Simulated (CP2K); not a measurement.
# C3H8BO− (SMILES [BH3-]C(=C)OC): PM6, part 2 of 2

CP2K 2026.2. The steps go on from the part before.

### Step 3. Doublet neutral C3H8BO at the same level

File molecule.xyz:

```xyz
13

B     -0.907440     0.974370     0.417890
C      0.514160     0.194060     0.398150
C      1.574680     0.504350     1.143490
O      0.732500    -0.918690    -0.440790
C     -0.327740    -1.303430    -1.259670
H     -1.806700     0.206360     0.742000
H     -0.856770     1.889830     1.216910
H     -1.151350     1.425350    -0.695910
H      2.508170    -0.051270     1.105230
H      1.535090     1.331510     1.830490
H      0.013830    -2.177120    -1.826710
H     -1.215710    -1.569660    -0.675950
H     -0.612730    -0.505680    -1.955150
```

File run.py:

```python
import numpy as np
from ase.io import read
from ase.calculators.cp2k import CP2K

atoms = read("molecule.xyz")
atoms.set_cell([12.3, 12.1, 11.8])
atoms.center()
template = """
&FORCE_EVAL
    METHOD QUICKSTEP
    &DFT
        CHARGE 0
        MULTIPLICITY 2
        UNRESTRICTED_KOHN_SHAM T
        &QS
            METHOD PM6
            EPS_DEFAULT 1.0E-10
            &SE
                &COULOMB
                    CUTOFF [angstrom] 50
                    RC_RANGE [angstrom] 0
                &END COULOMB
                &EXCHANGE
                    CUTOFF [angstrom] 50
                    RC_RANGE [angstrom] 0
                &END EXCHANGE
            &END SE
        &END QS
        &POISSON
            PERIODIC NONE
            POISSON_SOLVER ANALYTIC
        &END POISSON
        &SCF
            SCF_GUESS ATOMIC
            EPS_SCF 1.0E-07
            MAX_SCF 150
            ADDED_MOS 8
            &DIAGONALIZATION
                ALGORITHM STANDARD
            &END DIAGONALIZATION
            &MIXING
                METHOD DIRECT_P_MIXING
                ALPHA 0.4
            &END MIXING
        &END SCF
        &PRINT
            &MOMENTS
                PERIODIC F
                REFERENCE COM
                MAX_MOMENT 1
            &END MOMENTS
            &MO ON
                ENERGIES T
                OCCUPATION_NUMBERS T
                NDIGITS 6
                &EACH
                    QS_SCF 0
                &END EACH
                ADD_LAST NUMERIC
            &END MO
            &HIRSHFELD OFF
            &END HIRSHFELD
        &END PRINT
    &END DFT
    &SUBSYS
    &END SUBSYS
&END FORCE_EVAL
"""
cp2k = CP2K(command="cp2k.psmp -s", label="run", inp=template, basis_set=None, basis_set_file=None, potential_file=None, pseudo_potential=None, xc=None, cutoff=None, max_scf=None, charge=None, uks=False,
            force_eval_method=None, print_level="LOW", poisson_solver=None, stress_tensor=False)
atoms.calc = cp2k
print("E / eV:", round(atoms.get_potential_energy(), 6))
forces = atoms.get_forces()
print(np.array2string(forces, precision=5, suppress_small=True))
print("largest force / (eV/A): %.4f" % np.linalg.norm(forces, axis=1).max())
```

Command:

```sh
$ OMP_NUM_THREADS=1 python run.py
```

The log of the run:

```text
E / eV: -820.504725
[[ 1.34926 -0.66255  0.02338]
 [-6.06042 -1.64044 -4.10418]
 [ 3.74713  0.59981  2.2485 ]
 [ 1.36051  2.26694  2.52   ]
 [-1.658   -0.46207 -1.17173]
 [ 0.66162  0.39428 -0.35125]
 [ 0.06839 -0.52195 -0.41109]
 [ 0.18392 -0.46531  0.67239]
 [ 0.13773  0.06919  0.10984]
 [ 0.13217  0.30154  0.30136]
 [ 0.26048 -0.04961  0.08516]
 [-0.16933 -0.04259  0.18869]
 [-0.01347  0.21276 -0.11108]]
largest force / (eV/A): 7.5009
```

run.out:

```text
CP2K| version string:                                       CP2K version 2026.2
 CP2K| Input file name                                                   run.inp

 GLOBAL| Basis set file name                                           BASIS_SET
 GLOBAL| Potential file name                                           POTENTIAL
 GLOBAL| Coordinate file name                                      __STD_INPUT__
 GLOBAL| Method name                                                        CP2K
 GLOBAL| Project name                                                        run
 GLOBAL| Run type                                                   ENERGY_FORCE
 GLOBAL| FFT library                                                       FFTW3
 GLOBAL| Diagonalization library                                       ScaLAPACK
 GLOBAL| Global print level                                                  LOW
 GLOBAL| Total number of message passing processes                             1
 GLOBAL| Number of threads for this process                                    1
 GLOBAL| CPU model name                                                  UNKNOWN

 GENERATE|  Preliminary Number of Bonds generated:                             0
 GENERATE|  Achieved consistency in connectivity generation.

 *** WARNING in qs_kind_types.F:2264 :: Information provided in the input ***
 *** file regarding BASIS for KIND <B> will be ignored!                   ***

 *** WARNING in qs_kind_types.F:2264 :: Information provided in the input ***
 *** file regarding BASIS for KIND <C> will be ignored!                   ***

 *** WARNING in qs_kind_types.F:2264 :: Information provided in the input ***
 *** file regarding BASIS for KIND <O> will be ignored!                   ***

 *** WARNING in qs_kind_types.F:2264 :: Information provided in the input ***
 *** file regarding BASIS for KIND <H> will be ignored!                   ***

                                   2008 - 2015

 SEMIEMPIRICAL|                             Coulomb Integral cutoff/taper values
 SEMIEMPIRICAL| Cutoff [a.u.]                                             94.486
 SEMIEMPIRICAL| Taper  [a.u.]                                             94.486
 SEMIEMPIRICAL| Range  [a.u.]                                              0.000

 SEMIEMPIRICAL|                            Exchange Integral cutoff/taper values
 SEMIEMPIRICAL| Cutoff [a.u.]                                             94.486
 SEMIEMPIRICAL| Taper  [a.u.]                                             94.486
 SEMIEMPIRICAL| Range  [a.u.]                                              0.000

 TOTAL NUMBERS AND MAXIMUM NUMBERS

  Total number of            - Atomic kinds:                                   4
                             - Atoms:                                         13
                             - Shell sets:                                    18
                             - Shells:                                        18
                             - Primitive Cartesian functions:                108
                             - Cartesian basis functions:                     28
                             - Spherical basis functions:                     28

  Maximum angular momentum of the orbital basis functions:                     1

 SCF PARAMETERS         Density guess:                                    ATOMIC
                        --------------------------------------------------------
                        max_scf:                                             150
                        max_scf_history:                                       0
                        max_diis:                                              4
                        --------------------------------------------------------
                        eps_scf:                                        1.00E-07
                        eps_scf_history:                                0.00E+00
                        eps_diis:                                       1.00E-01
                        eps_eigval:                                     1.00E-05
                        --------------------------------------------------------
                        level_shift [a.u.]:                             0.000000
                        added MOs                                         8    8
                        --------------------------------------------------------
                        Mixing method:                           DIRECT_P_MIXING
                        --------------------------------------------------------
                        No outer SCF

 Extrapolation method: initial_guess

 Spin 1

 Number of electrons:                                                         15
 Number of occupied orbitals:                                                 15
 Number of molecular orbitals:                                                23

 Spin 2

 Number of electrons:                                                         14
 Number of occupied orbitals:                                                 14
 Number of molecular orbitals:                                                22

 Number of orbital functions:                                                 28
 Number of independent orbital functions:                                     28

 SCF WAVEFUNCTION OPTIMIZATION

  Step     Update method      Time    Convergence         Total energy    Change
  ------------------------------------------------------------------------------
     1 P_Mix/Diag. 0.40E+00    0.0     0.37628152       -22.2984086838 -2.23E+01
     2 P_Mix/Diag. 0.40E+00    0.0     0.23363585       -24.8450759120 -2.55E+00
     3 P_Mix/Diag. 0.40E+00    0.0     0.14319791       -26.7391166631 -1.89E+00
     4 P_Mix/Diag. 0.40E+00    0.0     0.08753950       -28.0136908583 -1.27E+00
     5 DIIS/Diag.  0.42E-02    0.0     0.13667060       -28.8308816262 -8.17E-01
     6 P_Mix/Diag. 0.40E+00    0.0     0.00669839       -30.1506834133 -1.32E+00
     7 DIIS/Diag.  0.90E-03    0.0     0.00689417       -30.1510229163 -3.40E-04
     8 DIIS/Diag.  0.20E-02    0.0     0.00434405       -30.1519979687 -9.75E-04
     9 DIIS/Diag.  0.21E-02    0.0     0.00281640       -30.1516918360  3.06E-04
    10 DIIS/Diag.  0.24E-02    0.0     0.00168793       -30.1517172407 -2.54E-05
    11 DIIS/Diag.  0.22E-02    0.0     0.02049859       -30.1518256952 -1.08E-04
    12 DIIS/Diag.  0.68E-03    0.0     0.00421000       -30.1529546113 -1.13E-03
    13 DIIS/Diag.  0.21E-03    0.0     0.00216653       -30.1529860629 -3.15E-05
    14 DIIS/Diag.  0.10E-03    0.0     0.00045925       -30.1529936630 -7.60E-06
    15 DIIS/Diag.  0.59E-04    0.0     0.00035010       -30.1529946416 -9.79E-07
    16 DIIS/Diag.  0.31E-04    0.0     0.00030116       -30.1529949858 -3.44E-07
    17 DIIS/Diag.  0.11E-04    0.0     0.00011844       -30.1529951038 -1.18E-07
    18 DIIS/Diag.  0.50E-05    0.0     0.00001757       -30.1529951149 -1.11E-08
    19 DIIS/Diag.  0.37E-05    0.0     0.00002276       -30.1529951160 -1.11E-09
    20 DIIS/Diag.  0.11E-05    0.0     0.00000724       -30.1529951171 -1.11E-09
    21 DIIS/Diag.  0.47E-06    0.0     0.00000224       -30.1529951172 -8.01E-11
    22 DIIS/Diag.  0.20E-06    0.0     0.00000076       -30.1529951172 -1.24E-11
    23 DIIS/Diag.  0.15E-06    0.0     0.00000036       -30.1529951172 -3.53E-12
    24 DIIS/Diag.  0.16E-06    0.0     0.00000051       -30.1529951172 -3.34E-13
    25 DIIS/Diag.  0.12E-06    0.0     0.00000046       -30.1529951172 -1.98E-12
    26 DIIS/Diag.  0.13E-06    0.0     0.00000023       -30.1529951172  3.55E-13
    27 DIIS/Diag.  0.11E-06    0.0     0.00000012       -30.1529951172 -6.18E-13
    28 DIIS/Diag.  0.10E-06    0.0     0.00000013       -30.1529951172 -3.27E-13
    29 DIIS/Diag.  0.91E-07    0.0     0.00000006       -30.1529951172 -3.48E-13

  *** SCF run converged in    29 steps ***

  Core-core repulsion energy [eV]:                           2170.09483015700425
  Core Hamiltonian energy [eV]:                             -1298.39069460034011
  Two-electron integral energy [eV]:                        -3384.41772023050225
  Electronic energy [eV]:                                   -2990.59955471559124

  Total energy [eV]:                                         -820.50472455858721

  Atomic reference energy [eV]:                               821.01786155841705
  Heat of formation [kcal/mol]:                                11.83322126643881

 MO| ALPHA EIGENVALUES AND OCCUPATION NUMBERS
 MO|
 MO|  Index      Eigenvalue [a.u.]        Eigenvalue [eV]             Occupation
 MO|      1              -1.187994             -32.326957               1.000000
 MO|      2              -1.058314             -28.798182               1.000000
 MO|      3              -0.941232             -25.612238               1.000000
 MO|      4              -0.808843             -22.009740               1.000000
 MO|      5              -0.703811             -19.151674               1.000000
 MO|      6              -0.641619             -17.459337               1.000000
 MO|      7              -0.630569             -17.158667               1.000000
 MO|      8              -0.598514             -16.286394               1.000000
 MO|      9              -0.563612             -15.336672               1.000000
 MO|     10              -0.508422             -13.834868               1.000000
 MO|     11              -0.497989             -13.550960               1.000000
 MO|     12              -0.432285             -11.763075               1.000000
 MO|     13              -0.429410             -11.684852               1.000000
 MO|     14              -0.389275             -10.592698               1.000000
 MO|     15              -0.385569             -10.491853               1.000000
 MO|     16              -0.007948              -0.216271               0.000000
 MO|     17               0.027807               0.756676               0.000000
 MO|     18               0.077848               2.118360               0.000000
 MO|     19               0.112954               3.073638               0.000000
 MO|     20               0.141305               3.845117               0.000000
 MO|     21               0.167233               4.550638               0.000000
 MO|     22               0.174190               4.739940               0.000000
 MO|     23               0.175260               4.769057               0.000000
 MO| Sum:                                                              15.000000
 MO| E(Fermi):           -0.385569 a.u.        -10.491853 eV
 MO| Band gap:            0.377621 a.u.         10.275582 eV

 MO| BETA EIGENVALUES AND OCCUPATION NUMBERS
 MO|
 MO|  Index      Eigenvalue [a.u.]        Eigenvalue [eV]             Occupation
 MO|      1              -1.164327             -31.682935               1.000000
 MO|      2              -1.048045             -28.518745               1.000000
 MO|      3              -0.933596             -25.404430               1.000000
 MO|      4              -0.801028             -21.797077               1.000000
 MO|      5              -0.699166             -19.025276               1.000000
 MO|      6              -0.633252             -17.231650               1.000000
 MO|      7              -0.612919             -16.678373               1.000000
 MO|      8              -0.591542             -16.096685               1.000000
 MO|      9              -0.553701             -15.066959               1.000000
 MO|     10              -0.505443             -13.753805               1.000000
 MO|     11              -0.461418             -12.555815               1.000000
 MO|     12              -0.425657             -11.582723               1.000000
 MO|     13              -0.387117             -10.533987               1.000000
 MO|     14              -0.383585             -10.437878               1.000000
 MO|     15              -0.111875              -3.044263               0.000000
 MO|     16               0.025659               0.698211               0.000000
 MO|     17               0.035205               0.957970               0.000000
 MO|     18               0.078644               2.140007               0.000000
 MO|     19               0.117321               3.192465               0.000000
 MO|     20               0.146787               3.994282               0.000000
 MO|     21               0.172338               4.689545               0.000000
 MO|     22               0.175023               4.762625               0.000000
 MO| Sum:                                                              14.000000
 MO| E(Fermi):           -0.383585 a.u.        -10.437878 eV
 MO| Band gap:            0.271710 a.u.          7.393615 eV

 SE_DIPOLE| Dipole type                                             non-periodic
 SE_DIPOLE| Moment [a.u.]          -1.24851218       1.02609408       0.31055256
 SE_DIPOLE| Moment [Debye]         -3.17340113       2.60807076       0.78934580
 SE_DIPOLE| Derivative [a.u.]       0.00000000       0.00000000       0.00000000

 ENERGY| Total FORCE_EVAL ( QS ) energy [hartree]            -30.152995117184958

 -------------------------------------------------------------------------------
 -                                                                             -
 -                                T I M I N G                                  -
 -                                                                             -
 -------------------------------------------------------------------------------
 SUBROUTINE                       CALLS  ASD         SELF TIME        TOTAL TIME
                                MAXIMUM       AVERAGE  MAXIMUM  AVERAGE  MAXIMUM
 CP2K                                 1  1.0    0.037    0.037    0.113    0.113
 qs_forces                            1  2.0    0.000    0.000    0.067    0.067
 qs_energies                          1  3.0    0.000    0.000    0.064    0.064
 scf_env_do_scf                       1  4.0    0.000    0.000    0.062    0.062
 scf_env_do_scf_inner_loop           29  5.0    0.001    0.001    0.062    0.062
 qs_scf_new_mos                      29  6.0    0.000    0.000    0.044    0.044
 calculate_dm_sparse                 58  7.0    0.000    0.000    0.026    0.026
 cp_dbcsr_plus_fm_fm_t               58  8.0    0.000    0.000    0.026    0.026
 dbcsr_multiply_generic              58  9.0    0.001    0.001    0.020    0.020
 rebuild_ks_matrix                   30  6.9    0.000    0.000    0.015    0.015
 build_se_fock_matrix                30  7.9    0.000    0.000    0.015    0.015
 qs_ks_update_qs_env                 29  6.0    0.000    0.000    0.015    0.015
 build_fock_matrix_coulomb           30  8.9    0.004    0.004    0.011    0.011
 make_m2s                           116 10.0    0.001    0.001    0.010    0.010
 dbcsr_complete_redistribute        174  9.3    0.004    0.004    0.007    0.007
 -------------------------------------------------------------------------------

 -------------------------------------------------------------------------------
```

It took 0.78 s on 1 thread of Arm Neoverse V2, shared host.

### Step 4. What came out

What follows sums up all 2 parts.

Level: PM6.

| quantity | value |
| --- | --- |
| singlet C3H8BO−: total energy | -30.28384 Eh |
| singlet C3H8BO−: HOMO energy | -4.10 eV |
| singlet C3H8BO−: LUMO energy | 6.81 eV |
| singlet C3H8BO−: HOMO–LUMO gap | 10.91 eV |
| singlet C3H8BO−: heat of formation | -70.3 kcal/mol |
| doublet neutral C3H8BO: total energy | -30.15300 Eh |
| doublet neutral C3H8BO: dipole moment | 4.18 D |
| doublet neutral C3H8BO: HOMO energy (highest over α and β) | -10.44 eV |
| doublet neutral C3H8BO: LUMO energy (lowest over α and β) | -3.04 eV |
| doublet neutral C3H8BO: heat of formation | 11.8 kcal/mol |
| vertical detachment energy (to the doublet neutral) | 3.560 eV |

Removing an electron at fixed nuclei costs 3.56 eV (344 kJ/mol).
